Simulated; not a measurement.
Predict the output of the script below (the Python package of the program (0.2.0)).

`relaxed_scan_fgahi.py`
```python
"""One bond of FGaHI held at set lengths while the rest relaxes."""

import logging
import sys
import warnings

import dft
import numpy as np

logging.basicConfig(stream=sys.stdout, format="%(levelname)s %(message)s")
logger = logging.getLogger("calc")
logger.setLevel(logging.INFO)


def main() -> None:
    warnings.simplefilter("ignore", dft.DeckWarning)

    system = (
        dft.Crystal.molecule()
        .atom("F", [-1.8271, -0.1147, -0.0297])
        .atom("Ga", [0.0047, 0.1842, -0.2727])
        .atom("I", [1.2124, -1.5431, 0.8256])
        .atom("H", [0.6655, 1.4133, -0.5436])
    )

    job = system.calculation()
    job = job.basis(gaussian="def2-SVP").functional("hf")
    symbols = [site.symbol for site in system.cartesian_sites]
    pairs = [(0, 1), (1, 2), (1, 3)]
    print("held (A)   E (eV)        ", "  ".join(f"{symbols[i]}{i}-{symbols[j]}{j}" for i, j in pairs))
    for length in [1.31, 1.42, 1.54, 1.71, 1.92]:
        data = job.relax(constraints=[dft.DistanceConstraint((1, 3), at=length)], force_tolerance=0.02, max_steps=60).run().report
        xyz = np.array(data["positions_ang"])
        print(f"{length:6.2f} {data['free_energy_ev']:14.5f}  ", "  ".join(f"{np.linalg.norm(xyz[i] - xyz[j]):.3f}" for i, j in pairs))


if __name__ == "__main__":
    main()
```

Running `python relaxed_scan_fgahi.py` prints:
```text
held (A)   E (eV)         F0-Ga1  Ga1-I2  Ga1-H3
  1.31   -63121.27169   1.739  2.495  1.310
  1.42   -63121.77652   1.738  2.491  1.420
  1.54   -63121.94189   1.736  2.488  1.540
  1.71   -63121.76596   1.735  2.483  1.710
  1.92   -63121.21304   1.732  2.479  1.920
```

What to keep in mind:
- Total energies depend on the basis set; only differences at equal settings carry meaning.
- The energies are electronic: no zero-point or thermal terms, and the basis set is short of its limit.
- def2 sets replace the cores of elements past krypton by effective core potentials.
- The script silences the warnings on its input, which a real study should read.
- Timing: 71 s on 1 thread of Arm Neoverse V1 (shared host), peak memory 0.24 GiB.
